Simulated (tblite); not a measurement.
# AlH2S2Cl (SMILES [SH][Al]([SH])[Cl]): GFN1-xTB

Aim: a structure relaxation of AlH2S2Cl. 

Program for the calculation: tblite 0.8.0.

22 further runs of the same task are left out: 22 set aside as unsound or not needed.

## (1) Starting point

AlH2S2Cl: 6 atoms, total charge 0, spin state singlet. As SMILES, `[SH][Al]([SH])[Cl]`. The shape is that of a PBE0-D4/def2-TZVP optimisation. This is one conformer, not always the lowest. The run starts from this shape.

Bond lengths: S1–Al2 2.166 Å, Al2–S3 2.166 Å, Al2–Cl4 2.091 Å, S1–H5 1.345 Å, S3–H6 1.345 Å. Angles: S1–Al2–S3 119.4°, S1–Al2–Cl4 120.3°, S3–Al2–Cl4 120.3°, Al2–S1–H5 92.0°, Al2–S3–H6 92.0°.

## (2) A geometry optimisation at GFN1-xTB

Input file start.xyz:

```xyz
6
start geometry
S     -0.405100     1.744300    -1.208200
Al     0.006600    -0.011600    -0.008000
S      1.212500     0.182200     1.781300
Cl    -0.753100    -1.876800    -0.571500
H     -1.135100     1.031200    -2.084300
H      1.116400    -1.133300     2.044500
```

Input file calc.py:

```python
import json
import numpy as np
from tblite.interface import Calculator
from tblite.interface import symbols_to_numbers
from scipy.optimize import minimize

symbols = list(map(str, np.loadtxt("start.xyz", skiprows=2, usecols=0, dtype=str, ndmin=1)))
numbers = np.array(symbols_to_numbers(symbols))
positions = np.loadtxt("start.xyz", skiprows=2, usecols=(1, 2, 3), ndmin=2) / 0.5291772

calc = Calculator("GFN1-xTB", numbers, positions, charge=0, uhf=0)
calc.set("verbosity", 0)
calc.set("accuracy", 0.01)
last, frames, energies, grads = [None], [], [], []

def fun(x):
    calc.update(x.reshape(-1, 3))
    last[0] = calc.singlepoint(last[0])
    return float(last[0].get('energy')), last[0].get('gradient').ravel()

def show(x):
    e, g = fun(x)
    frames.append(x.reshape(-1, 3).tolist())
    energies.append(e)
    grads.append(g.reshape(-1, 3).tolist())
    print(f"{len(energies) - 1:4d} {e:16.9f} {np.abs(g).max():12.3e} {np.linalg.norm(g):12.3e}")

print("step      energy/Eh       max grad     grad norm")
show(positions.ravel())
opt = minimize(fun, positions.ravel(), jac=True, method="BFGS", callback=show, options={"gtol": 3e-05, "maxiter": 500})
print("converged:", opt.success, "-", opt.message)
fun(opt.x)
wfn = last[0]
final = opt.x.reshape(-1, 3)
print("final geometry (angstrom)")
for s, p in zip(symbols, final * 0.529177210903):
    print(f"{s:<2} {p[0]:12.6f} {p[1]:12.6f} {p[2]:12.6f}")
print(f"total energy: {wfn.get('energy'):.8f} Eh")
eps = np.atleast_2d(wfn.get("orbital-energies")) * 27.211386
occ = np.atleast_2d(wfn.get("orbital-occupations"))
filled = occ.sum(axis=0) if eps.shape[0] == 1 else occ[0]
homo = np.nonzero(filled > 0.5)[0].max()
print("  MO   occupation   energy/eV")
for i in range(max(0, homo - 4), min(eps.shape[1], homo + 5)):
    print(f"{i + 1:4d} {filled[i]:10.4f} {eps[0, i]:12.4f}")
mu = wfn.get("dipole") * 2.541746
print(f"Dipole moment: {np.linalg.norm(mu):.4f} D, components " + " ".join(f"{c:.4f}" for c in mu))
q = wfn.get("charges")
print("Charges:", " ".join(f"{s}{i + 1}={c:+.4f}" for i, (s, c) in enumerate(zip(symbols, q))))
out = {k: np.asarray(wfn.get(k)).tolist() for k in ("energy", "gradient", "charges", "dipole", "orbital-energies", "orbital-occupations")}
out.update(symbols=symbols, positions=(positions * 0.529177210903).tolist(), final=final.tolist(), frames=frames, step_energies=energies, grads=grads, success=bool(opt.success))
json.dump(out, open("results.json", "w"))
```

Run with:

```console
$ python calc.py
```

The log of the run:

```text
step      energy/Eh       max grad     grad norm
   0    -14.199538796    1.615e-02    3.124e-02
   1    -14.200348787    1.139e-02    2.084e-02
   2    -14.201031571    3.320e-03    8.090e-03
   3    -14.201087211    2.669e-03    6.218e-03
   4    -14.201164822    1.604e-03    3.691e-03
   5    -14.201194049    1.583e-03    3.801e-03
   6    -14.201213839    1.663e-03    3.770e-03
   7    -14.201243236    1.921e-03    3.656e-03
   8    -14.201272238    2.783e-03    4.112e-03
   9    -14.201306186    2.963e-03    4.731e-03
  10    -14.201348181    2.301e-03    4.529e-03
  11    -14.201374945    1.281e-03    2.787e-03
  12    -14.201383615    6.865e-04    1.294e-03
  13    -14.201386013    6.239e-04    1.112e-03
  14    -14.201388456    8.137e-04    1.347e-03
  15    -14.201392725    9.674e-04    1.749e-03
  16    -14.201400280    1.089e-03    2.229e-03
  17    -14.201413115    1.234e-03    2.701e-03
  18    -14.201431733    1.220e-03    2.877e-03
  19    -14.201443122    9.125e-04    2.068e-03
  20    -14.201447943    3.879e-04    8.213e-04
  21    -14.201448992    4.151e-05    8.461e-05
  22    -14.201449041    8.261e-06    1.651e-05
converged: True - Optimization terminated successfully.
final geometry (angstrom)
S     -0.409418     1.698415    -1.194650
Al     0.002347    -0.022123    -0.011177
S      1.188609     0.158778     1.746793
Cl    -0.762525    -1.899996    -0.578493
H     -1.143008     1.111724    -2.125862
H      1.166195    -1.110798     2.117188
total energy: -14.20144904 Eh
  MO   occupation   energy/eV
   8     2.0000     -13.1233
   9     2.0000     -12.5915
  10     2.0000     -12.0501
  11     2.0000     -11.9445
  12     2.0000     -11.8374
  13     0.0000      -6.7845
  14     0.0000      -4.1895
  15     0.0000      -4.0988
  16     0.0000      -2.6930
Dipole moment: 0.0178 D, components 0.0065 0.0159 0.0046
Charges: S1=-0.1954 Al2=+0.2971 S3=-0.1954 Cl4=-0.2318 H5=+0.1628 H6=+0.1628
```

Wall time 0.75 s (1 thread of Intel Xeon at 2.70GHz, shared host).

The path in brief:

```csv
step,energy from the first frame kept (eV),largest force (eV/Å)
0,0.0000,0.8561
1,-0.0220,0.5958
2,-0.0406,0.2036
3,-0.0421,0.1626
4,-0.0442,0.0975
5,-0.0450,0.0931
6,-0.0456,0.1027
7,-0.0464,0.1108
8,-0.0472,0.1604
9,-0.0481,0.1708
10,-0.0492,0.1326
11,-0.0500,0.0786
12,-0.0502,0.0412
13,-0.0503,0.0360
14,-0.0503,0.0469
15,-0.0504,0.0558
16,-0.0507,0.0628
17,-0.0510,0.0656
18,-0.0515,0.0726
19,-0.0518,0.0569
20,-0.0519,0.0242
21,-0.0520,0.0029
22,-0.0520,0.0005
```

After the run. Bond lengths: S1–Al2 2.128 Å, Al2–S3 2.128 Å, Al2–Cl4 2.106 Å, S1–H5 1.323 Å, S3–H6 1.323 Å. Angles: S1–Al2–S3 119.9°, S1–Al2–Cl4 120.1°, S3–Al2–Cl4 120.1°, Al2–S1–H5 98.1°, Al2–S3–H6 98.1°.

## (3) Summary of results

Level: GFN1-xTB.

| quantity | value |
| --- | --- |
| total energy at the end | -14.20145 Eh |
| dipole moment | 0.02 D |
| HOMO energy | -11.84 eV |
| LUMO energy | -6.78 eV |
| HOMO–LUMO gap | 5.05 eV |

At the final geometry: Bond lengths: S1–Al2 2.128 Å, Al2–S3 2.128 Å, Al2–Cl4 2.106 Å, S1–H5 1.323 Å, S3–H6 1.323 Å. Angles: S1–Al2–S3 119.9°, S1–Al2–Cl4 120.1°, S3–Al2–Cl4 120.1°, Al2–S1–H5 98.1°, Al2–S3–H6 98.1°. The optimisation took 22 steps and changed the energy by -0.052 eV. Mulliken charges run from -0.23 on Cl4 to +0.30 on Al2.
